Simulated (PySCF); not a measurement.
# C2H4AlClSi (SMILES C#C[SiH2][AlH][Cl]): MP2/aug-cc-pVDZ

Aim: the vertical ionisation energy of C2H4AlClSi at MP2/aug-cc-pVDZ, from 2 runs. The job is set up through a Python script.

Program for the calculation: PySCF 2.14.0.

6 further runs of the same task are left out: 6 set aside as unsound or not needed.

## Step 1: The structure to begin with

The species is C2H4AlClSi (9 atoms), meant as a singlet with charge 0. As SMILES, `C#C[SiH2][AlH][Cl]`. Geometry: relaxed at PBE0-D4/def2-TZVP. This is one conformer, not always the lowest.

Bond lengths: C1–C2 1.207 Å, C2–Si3 1.825 Å, Si3–Al4 2.451 Å, Al4–Cl5 2.104 Å, C1–H6 1.066 Å, Si3–H7 1.488 Å, Si3–H8 1.488 Å, Al4–H9 1.579 Å. Some angles: C1–C2–Si3 176.7°, C2–Si3–Al4 109.1°, Si3–Al4–Cl5 116.2°, C2–C1–H6 179.3°, C2–Si3–H7 108.7°, C2–Si3–H8 108.7°, Al4–Si3–H7 111.1°, Al4–Si3–H8 111.1°, Si3–Al4–H9 126.8°, Cl5–Al4–H9 117.0°.

## Step 2: A single-point energy at MP2/aug-cc-pVDZ

input.py reads:

```python
# C#C[SiH2][AlH][Cl]
from pyscf import gto, scf, mp

mol = gto.M(
    atom='''
C       -0.625600       1.777600       1.849500
C       -0.379600       0.718300       1.325700
Si       0.008900      -0.832000       0.444000
Al       0.479900      -0.323300      -1.906600
Cl       0.958200      -1.963500      -3.134700
H       -0.845500       2.706800       2.323300
H       -1.149700      -1.757600       0.570800
H        1.181000      -1.473700       1.099400
H        0.460900       1.101000      -2.588400
''',
    max_memory=1860,
    verbose=3,
    spin=0,
    basis='aug-cc-pvdz',
)

myscf = scf.RHF(mol)
myscf.conv_tol = 1e-10
myscf.kernel()
if not myscf.converged:
    myscf = myscf.newton().run(myscf.mo_coeff, myscf.mo_occ)

pt = mp.MP2(myscf).run()
e_final = pt.e_tot
print('Final energy', e_final)
```

Started as:

```bash
$ OMP_NUM_THREADS=1 python input.py
```

Log:

```text
converged SCF energy = -1068.44197417543
E(RMP2) = -1069.03699065279  E_corr = -0.595016477357033
E(SCS-RMP2) = -1069.03270213069  E_corr = -0.590727955255959
Final energy -1069.0369906527917
```

Wall time 12 s (1 thread of Intel Xeon Platinum 8488C (Sapphire Rapids), shared host); peak memory 1.3 GiB.

## Step 3: The doublet cation at the same level

run.py reads:

```python
from pyscf import gto, mp

mol = gto.Mole()
mol.atom = '''
C   -0.625600   1.777600   1.849500
C   -0.379600   0.718300   1.325700
Si   0.008900  -0.832000   0.444000
Al   0.479900  -0.323300  -1.906600
Cl   0.958200  -1.963500  -3.134700
H   -0.845500   2.706800   2.323300
H   -1.149700  -1.757600   0.570800
H    1.181000  -1.473700   1.099400
H    0.460900   1.101000  -2.588400
'''
mol.verbose = 3
mol.spin = 1
mol.max_memory = 1860
mol.charge = 1
mol.basis = 'aug-cc-pvdz'
mol.build()

mf = mol.UHF()
mf.conv_tol = 1e-10
mf.kernel()
if not mf.converged:
    mf = mf.newton().run(mf.mo_coeff, mf.mo_occ)

pt = mp.MP2(mf).run()
e_final = pt.e_tot
print(f'total energy: {e_final:.8f} hartree')
```

Started as:

```bash
$ OMP_NUM_THREADS=1 python run.py
```

Log:

```text
converged SCF energy = -1068.10952812992  <S^2> = 0.87380125  2S+1 = 2.1201898
E(UMP2) = -1068.67606702407  E_corr = -0.566538894150827
E(SCS-UMP2) = -1068.67053194114  E_corr = -0.561003811220301
total energy: -1068.67606702 hartree
```

Run time: 56 s. Hardware: 1 thread of Intel Xeon Platinum 8488C (Sapphire Rapids), shared host; peak memory 1.7 GiB.

## Step 4: Outcome

Level: MP2/aug-cc-pVDZ.

```
                                                                  quantity           value
                                          singlet C2H4AlClSi: total energy  -1069.03699 Eh
                  singlet C2H4AlClSi: dipole moment (Hartree–Fock density)          1.89 D
                   singlet C2H4AlClSi: HOMO energy (Hartree–Fock orbitals)       -10.03 eV
                   singlet C2H4AlClSi: LUMO energy (Hartree–Fock orbitals)         0.46 eV
                 singlet C2H4AlClSi: HOMO–LUMO gap (Hartree–Fock orbitals)        10.49 eV
                                    singlet C2H4AlClSi: correlation energy      -595.0 mEh
                                              doublet cation: total energy  -1068.67607 Eh
doublet cation: HOMO energy (Hartree–Fock orbitals) (highest over α and β)       -15.54 eV
 doublet cation: LUMO energy (Hartree–Fock orbitals) (lowest over α and β)        -8.06 eV
                                        doublet cation: correlation energy      -566.5 mEh
                         doublet cation: ⟨S²⟩ of the reference determinant           0.874
                        vertical ionisation energy (to the doublet cation)        9.821 eV
```

**Reading.** The vertical ionisation energy comes to 9.82 eV (948 kJ/mol). ⟨S²⟩ (doublet cation) is 0.87 where a pure doublet has 0.75: the reference is spin-contaminated. Mulliken charges (doublet cation) of the mean-field density run from -0.93 on C2 to +1.40 on C1; in a basis this large or diffuse they mean little.
